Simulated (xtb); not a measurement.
**GFN2-xTB run of C6H10O4 (diethyl oxalate)**

Wanted: a geometry optimisation of C6H10O4 (diethyl oxalate). 

Program for the calculation: xtb 6.7.1 later snapshot.

### Step 1. The molecule

C6H10O4 has 20 atoms, charge 0, and is taken as a singlet. As SMILES, `CCOC(=O)C(=O)OCC`. All atoms were displaced at random from a relaxed shape. The run starts from this shape.

Some bond lengths: C1–C2 1.526 Å, C2–O3 1.324 Å, O3–C4 1.353 Å, C4–O5 1.133 Å, C4–C6 1.550 Å, C6–O7 1.288 Å, C6–O8 1.373 Å, O8–C9 1.318 Å, C9–C10 1.579 Å, C1–H11 1.101 Å, C1–H12 1.100 Å, C1–H13 1.157 Å, C2–H14 1.115 Å, C2–H15 1.086 Å, C9–H16 1.053 Å, C9–H17 1.084 Å. Some angles: C1–C2–O3 112.4°, C2–O3–C4 118.2°, O3–C4–O5 126.1°, O3–C4–C6 112.8°, O5–C4–C6 120.0°, C4–C6–O7 123.4°, C4–C6–O8 114.1°, O7–C6–O8 121.0°, C6–O8–C9 118.4°, O8–C9–C10 112.7°.

### Step 2. A geometry optimisation at GFN2-xTB

Contents of detailed.inp:

```
$opt
   engine=inertial
$end
```

Contents of mol.xyz:

```xyz
20
C6H10O4
C     -1.89308    -0.95764     2.86617
C     -1.30939     0.43695     2.65938
O     -0.32185     0.44574     1.77775
C     -0.63275     0.59487     0.46936
O     -1.67200     0.54624     0.02103
C      0.61136     0.55015    -0.45355
O      1.81562     0.72330    -0.03010
O      0.31692     0.60970    -1.79286
C      1.31485     0.65812    -2.65241
C      2.00497    -0.74624    -2.86544
H     -1.13494    -1.69158     3.17929
H     -2.69684    -1.04211     3.61179
H     -2.40876    -1.30544     1.89108
H     -2.18054     1.06991     2.36897
H     -0.83615     0.71743     3.59519
H      0.89810     0.99794    -3.55814
H      2.11019     1.26199    -2.23037
H      1.11950    -1.44611    -3.18990
H      2.63436    -0.58797    -3.70961
H      2.35048    -1.07299    -1.93595
```

Started as:

```sh
xtb mol.xyz -c 0 -o normal --input detailed.inp > out.txt 2> xtb.err
```

What it wrote:

```text
* xtb version 6.7.1
[...]
          :  # basis functions                  50          :
[...]
          :  # electrons                        58          :
[...]
          :  Hamiltonian                  GFN2-xTB          :
[...]
          :  net charge                          0          :
          :  unpaired electrons                  0          :
[...]
   *** convergence criteria satisfied after 11 iterations ***
[...]
   *** GEOMETRY OPTIMIZATION CONVERGED AFTER 73 CYCLES ***
[...]
   *** convergence criteria satisfied after 3 iterations ***
[...]
         ::                     SUMMARY                     ::
         :::::::::::::::::::::::::::::::::::::::::::::::::::::
         :: total energy             -34.218252552202 Eh    ::
         :: gradient norm              0.000918664754 Eh/a0 ::
         :: HOMO-LUMO gap              3.217100417709 eV    ::
         ::.................................................::
         :: SCC energy               -34.548244804737 Eh    ::
         :: -> isotropic ES            0.078235496772 Eh    ::
         :: -> anisotropic ES          0.004155444180 Eh    ::
         :: -> anisotropic XC          0.002096886821 Eh    ::
         :: -> dispersion             -0.012387420463 Eh    ::
         :: repulsion energy           0.329992252536 Eh    ::
         :: add. restraining           0.000000000000 Eh    ::
         :: total charge              -0.000000000000 e     ::
         :::::::::::::::::::::::::::::::::::::::::::::::::::::
[...]
        29        2.0000           -0.4128625             -11.2346 (HOMO)
        30                         -0.2946362              -8.0175 (LUMO)
[...]
     #   Z          covCN         q      C6AA      α(0)
     1   6          3.750    -0.117    22.797     6.809
     2   6          3.703     0.075    19.476     6.310
     3   8          1.704    -0.229    17.799     5.696
     4   6          2.717     0.333    21.348     7.563
     5   8          0.856    -0.372    21.125     6.162
     6   6          2.716     0.333    21.346     7.563
     7   8          0.856    -0.372    21.127     6.163
     8   8          1.704    -0.229    17.799     5.696
     9   6          3.702     0.075    19.482     6.311
    10   6          3.750    -0.116    22.791     6.808
    11   1          0.925     0.058     2.223     2.331
    12   1          0.925     0.057     2.240     2.340
    13   1          0.925     0.064     2.157     2.297
    14   1          0.924     0.063     2.161     2.299
[...]
     #   Z sym  total        # sym  WBO       # sym  WBO       # sym  WBO
 ---------------------------------------------------------------------------
     1   6      3.990 --     2      1.011    11      0.986    13      0.984
                            12      0.982
     2   6      3.913 --     1      1.011    15      0.971    14      0.968
                             3      0.925
     3   8      2.361 --     4      1.183     2      0.925     5      0.200
     4   6      3.928 --     5      1.760     3      1.183     6      0.874
     5   8      2.069 --     4      1.760     3      0.200
     6   6      3.928 --     7      1.760     8      1.183     4      0.874
     7   8      2.069 --     6      1.760     8      0.200
     8   8      2.361 --     6      1.183     9      0.925     7      0.200
     9   6      3.913 --    10      1.011    16      0.971    17      0.968
                             8      0.925
    10   6      3.990 --     9      1.011    18      0.985    20      0.984
[...]
molecular dipole:
                 x           y           z       tot (Debye)
 q only:        0.005      -0.376      -0.014
   full:        0.004      -0.295      -0.011       0.750
molecular quadrupole (traceless):
[...]
          | TOTAL ENERGY              -34.218252552202 Eh   |
          | GRADIENT NORM               0.000918664754 Eh/α |
          | HOMO-LUMO GAP               3.217100417709 eV   |
           -------------------------------------------------
[...]
```

Standard error:

```text
normal termination of xtb
```

Run time: 0.5 s. Hardware: 1 thread of Arm Neoverse V2, shared host.

The path in brief:

```tsv
step	energy from the first frame kept (eV)
0	0.0000
3	-0.9176
6	-1.2642
9	-1.3050
12	-1.3754
15	-1.4299
18	-1.4391
21	-1.4542
24	-1.4796
27	-1.4969
30	-1.5302
33	-1.5504
36	-1.5556
39	-1.5584
42	-1.5614
45	-1.5635
48	-1.5648
51	-1.5665
54	-1.5685
57	-1.5700
60	-1.5705
63	-1.5706
66	-1.5708
69	-1.5709
72	-1.5709
73	-1.5710
```

After the run. Some bond lengths: C1–C2 1.521 Å, C2–O3 1.432 Å, O3–C4 1.321 Å, C4–O5 1.202 Å, C4–C6 1.543 Å, C6–O7 1.202 Å, C6–O8 1.320 Å, O8–C9 1.432 Å, C9–C10 1.522 Å, C1–H11 1.087 Å, C1–H12 1.086 Å, C1–H13 1.087 Å, C2–H14 1.095 Å, C2–H15 1.091 Å, C9–H16 1.091 Å, C9–H17 1.095 Å. Some angles: C1–C2–O3 111.7°, C2–O3–C4 117.1°, O3–C4–O5 126.1°, O3–C4–C6 110.1°, O5–C4–C6 123.8°, C4–C6–O7 123.7°, C4–C6–O8 110.1°, O7–C6–O8 126.1°, C6–O8–C9 117.2°, O8–C9–C10 110.9°.

### Step 3. What came out

At GFN2-xTB:

```
                      quantity          value
       total energy at the end   -34.21825 Eh
                 dipole moment         0.75 D
                   HOMO energy      -11.23 eV
                   LUMO energy       -8.02 eV
                 HOMO–LUMO gap        3.22 eV
             dispersion energy  -32.52 kJ/mol
mean polarisability (D4 model)     88.2 bohr³
```

**Reading.** At the final geometry: Some bond lengths: C1–C2 1.521 Å, C2–O3 1.432 Å, O3–C4 1.321 Å, C4–O5 1.202 Å, C4–C6 1.543 Å, C6–O7 1.202 Å, C6–O8 1.320 Å, O8–C9 1.432 Å, C9–C10 1.522 Å, C1–H11 1.087 Å, C1–H12 1.086 Å, C1–H13 1.087 Å, C2–H14 1.095 Å, C2–H15 1.091 Å, C9–H16 1.091 Å, C9–H17 1.095 Å. Some angles: C1–C2–O3 111.7°, C2–O3–C4 117.1°, O3–C4–O5 126.1°, O3–C4–C6 110.1°, O5–C4–C6 123.8°, C4–C6–O7 123.7°, C4–C6–O8 110.1°, O7–C6–O8 126.1°, C6–O8–C9 117.2°, O8–C9–C10 110.9°. The optimisation took 73 steps and changed the energy by -1.571 eV. Mulliken charges run from -0.37 on O7 to +0.33 on C6.
